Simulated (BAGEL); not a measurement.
# CH2BF3O (SMILES OC(F)B(F)F) at HF/6-31G(d) (density fitting with qzvpp-jkfit, spherical functions)

Aim: the vertical singlet–triplet gap of CH2BF3O at HF/6-31G* (density fitting with qzvpp-jkfit, spherical functions), from 2 runs. 

The results are computed with BAGEL 1.2.2.

2 further runs of the same task are left out: 1 that didn't finish, 1 set aside as unsound or not needed.

### Step 1. Starting point

The species is CH2BF3O (8 atoms), meant as a singlet with charge 0. SMILES: `OC(F)B(F)F`. The coordinates come from a PBE0-D4/def2-TZVP relaxation. This is one conformer, not always the lowest.

Bond lengths: O1–C2 1.380 Å, C2–F3 1.386 Å, C2–B4 1.595 Å, B4–F5 1.314 Å, B4–F6 1.309 Å, O1–H7 0.962 Å, C2–H8 1.100 Å. Angles: O1–C2–F3 110.6°, O1–C2–B4 107.3°, F3–C2–B4 110.4°, C2–B4–F5 119.4°, C2–B4–F6 122.0°, F5–B4–F6 118.6°, O1–C2–H8 111.6°, F3–C2–H8 105.5°, B4–C2–H8 111.5°, C2–O1–H7 109.7°.

### Step 2. The energy at HF/6-31G(d) (density fitting with qzvpp-jkfit, spherical functions)

Input file input.json:

```json
{ "bagel": [

{
  "title": "molecule",
  "basis": "6-31gs.json",
  "df_basis": "qzvpp-jkfit",
  "angstrom": "true",
  "geometry": [
    { "atom": "O", "xyz": [   -0.197300,   -1.323900,    0.466200 ] },
    { "atom": "C", "xyz": [    0.446500,   -0.164100,    0.086400 ] },
    { "atom": "F", "xyz": [    1.166700,    0.362800,    1.146700 ] },
    { "atom": "B", "xyz": [   -0.673500,    0.866000,   -0.392200 ] },
    { "atom": "F", "xyz": [   -1.258000,    0.689100,   -1.556000 ] },
    { "atom": "F", "xyz": [   -1.023000,    1.898300,    0.333000 ] },
    { "atom": "H", "xyz": [    0.445400,   -2.033100,    0.566400 ] },
    { "atom": "H", "xyz": [    1.185400,   -0.352200,   -0.706200 ] }
  ]
},
{ "title": "hf" },
{ "title": "print", "file": "orbitals.molden", "orbitals": "true" }

]}
```

The basis set 6-31G* is read from a file made from the Basis Set Exchange's data (not shown).

Launch:

```sh
$ BAGEL_NUM_THREADS=1 BAGEL input.json > input.out
```

Log:

```text
* using 1 threads per process

  ===============================================================
  ===============================================================

  *** Geometry ***

  { "atom" : "O", "xyz" : [     -0.372843,     -2.501808,      0.880990 ] },
  { "atom" : "C", "xyz" : [      0.843763,     -0.310104,      0.163272 ] },
  { "atom" : "F", "xyz" : [      2.204743,      0.685593,      2.166949 ] },
  { "atom" : "B", "xyz" : [     -1.272731,      1.636503,     -0.741151 ] },
  { "atom" : "F", "xyz" : [     -2.377275,      1.302210,     -2.940414 ] },
  { "atom" : "F", "xyz" : [     -1.933190,      3.587267,      0.629279 ] },
  { "atom" : "H", "xyz" : [      0.841684,     -3.842002,      1.070341 ] },
  { "atom" : "H", "xyz" : [      2.240081,     -0.665562,     -1.334525 ] },

  Number of auxiliary basis functions:      494

  Since a DF basis is specified, we compute 2- and 3-index integrals:
    o Being stored without compression. Storage requirement is 0.031 GB

  Number of basis functions:       88
  Number of electrons      :       48

    * METHOD: MOLECULE                             0.21

  *** RHF ***

  === Nuclear Repulsion ===
   236.2151493908

      * DIIS with orbital gradients will be used.

  === RHF iteration (6-31gs.json) ===
      0       -436.68127377          0.02443996           0.06
      1       -436.89298486          0.01552934           0.06
      2       -437.00291935          0.00139136           0.06
      3       -437.00447882          0.00028259           0.06
      4       -437.00453865          0.00008258           0.06
      5       -437.00454612          0.00003052           0.06
      6       -437.00454691          0.00001243           0.06
      7       -437.00454706          0.00000243           0.06
      8       -437.00454706          0.00000091           0.06
      9       -437.00454706          0.00000037           0.06
     10       -437.00454706          0.00000012           0.06
     11       -437.00454706          0.00000004           0.06
     12       -437.00454706          0.00000002           0.06
     13       -437.00454706          0.00000001           0.06
    * SCF iteration converged.

    * Permanent dipole moment:
           (   -0.608822,     0.658738,     0.487682) a.u.

    * METHOD: HF                                   1.00

    * METHOD: PRINT                                0.01

  ===============================================================
```

Run time: 1.4 s. Hardware: 1 thread of Arm Neoverse V2, shared host; peak memory 0.12 GiB.

### Step 3. The triplet at the same level

Input file input.json:

```json
{ "bagel": [

{
  "title": "molecule",
  "basis": "6-31gs.json",
  "df_basis": "qzvpp-jkfit",
  "angstrom": true,
  "geometry": [
    { "atom": "O", "xyz": [      -0.197300,      -1.323900,       0.466200 ] },
    { "atom": "C", "xyz": [       0.446500,      -0.164100,       0.086400 ] },
    { "atom": "F", "xyz": [       1.166700,       0.362800,       1.146700 ] },
    { "atom": "B", "xyz": [      -0.673500,       0.866000,      -0.392200 ] },
    { "atom": "F", "xyz": [      -1.258000,       0.689100,      -1.556000 ] },
    { "atom": "F", "xyz": [      -1.023000,       1.898300,       0.333000 ] },
    { "atom": "H", "xyz": [       0.445400,      -2.033100,       0.566400 ] },
    { "atom": "H", "xyz": [       1.185400,      -0.352200,      -0.706200 ] }
  ]
},

{
  "title": "uhf",
  "nopen": 2
},

{
  "title": "print",
  "file": "orbitals.molden",
  "orbitals": true
}

]}
```

The basis set 6-31G* is read from a file made from the Basis Set Exchange's data (not shown).

Launch:

```sh
$ BAGEL_NUM_THREADS=1 BAGEL input.json > input.out
```

Log:

```text
* using 1 threads per process

  ===============================================================
  ===============================================================

  *** Geometry ***

  { "atom" : "O", "xyz" : [     -0.372843,     -2.501808,      0.880990 ] },
  { "atom" : "C", "xyz" : [      0.843763,     -0.310104,      0.163272 ] },
  { "atom" : "F", "xyz" : [      2.204743,      0.685593,      2.166949 ] },
  { "atom" : "B", "xyz" : [     -1.272731,      1.636503,     -0.741151 ] },
  { "atom" : "F", "xyz" : [     -2.377275,      1.302210,     -2.940414 ] },
  { "atom" : "F", "xyz" : [     -1.933190,      3.587267,      0.629279 ] },
  { "atom" : "H", "xyz" : [      0.841684,     -3.842002,      1.070341 ] },
  { "atom" : "H", "xyz" : [      2.240081,     -0.665562,     -1.334525 ] },

  Number of auxiliary basis functions:      494

  Since a DF basis is specified, we compute 2- and 3-index integrals:
    o Being stored without compression. Storage requirement is 0.031 GB

  Number of basis functions:       88
  Number of electrons      :       48

    * METHOD: MOLECULE                             0.21

  *** Open-shell HF ***

  === Nuclear Repulsion ===
   236.2151493908

      * DIIS with orbital gradients will be used.

  === UHF iteration (6-31gs.json) ===
      0       -436.35001160          0.04856549           0.12
      1       -436.55530815          0.03463421           0.12
      2       -436.63885715          0.02333524           0.12
      3       -436.70565359          0.00202515           0.12
      4       -436.70967545          0.00147629           0.12
      5       -436.71218861          0.00105233           0.12
      6       -436.71472563          0.00062077           0.12
      7       -436.71569294          0.00031776           0.12
      8       -436.71583359          0.00020547           0.12
      9       -436.71590100          0.00010538           0.12
     10       -436.71591897          0.00004651           0.12
     11       -436.71592243          0.00002034           0.12
     12       -436.71592296          0.00000983           0.12
     13       -436.71592309          0.00000568           0.12
     14       -436.71592315          0.00000303           0.12
     15       -436.71592317          0.00000164           0.12
     16       -436.71592318          0.00000104           0.12
     17       -436.71592318          0.00000069           0.12
     18       -436.71592318          0.00000041           0.12
     19       -436.71592318          0.00000023           0.12
     20       -436.71592318          0.00000012           0.12
     21       -436.71592318          0.00000007           0.12
     22       -436.71592318          0.00000004           0.12
     23       -436.71592318          0.00000002           0.12
     24       -436.71592318          0.00000002           0.12
     25       -436.71592318          0.00000001           0.12
     26       -436.71592318          0.00000001           0.12
    * SCF iteration converged.

    * S^2 (UHF) is 2.0096

    * Permanent dipole moment:
           (   -1.517614,     1.436578,     0.046974) a.u.

    * METHOD: UHF                                  3.43

    * METHOD: PRINT                                0.01

  ===============================================================
```

It took 3.9 s on 1 thread of Arm Neoverse V2, shared host; peak memory 0.12 GiB.

### Step 4. What came out

At HF/6-31G* (density fitting with qzvpp-jkfit, spherical functions):

| quantity | value |
| --- | --- |
| singlet: total energy | -437.00455 Eh |
| singlet: dipole moment | 2.60 D |
| singlet: HOMO energy | -13.37 eV |
| singlet: LUMO energy | 3.95 eV |
| singlet: HOMO–LUMO gap | 17.32 eV |
| triplet: total energy | -436.71592 Eh |
| triplet: dipole moment | 5.31 D |
| triplet: ⟨S²⟩ | 2.010 |
| vertical energy of the triplet above the singlet | 7.854 eV |

**Reading.** At this shape the triplet lies 7.85 eV (758 kJ/mol) above the singlet.
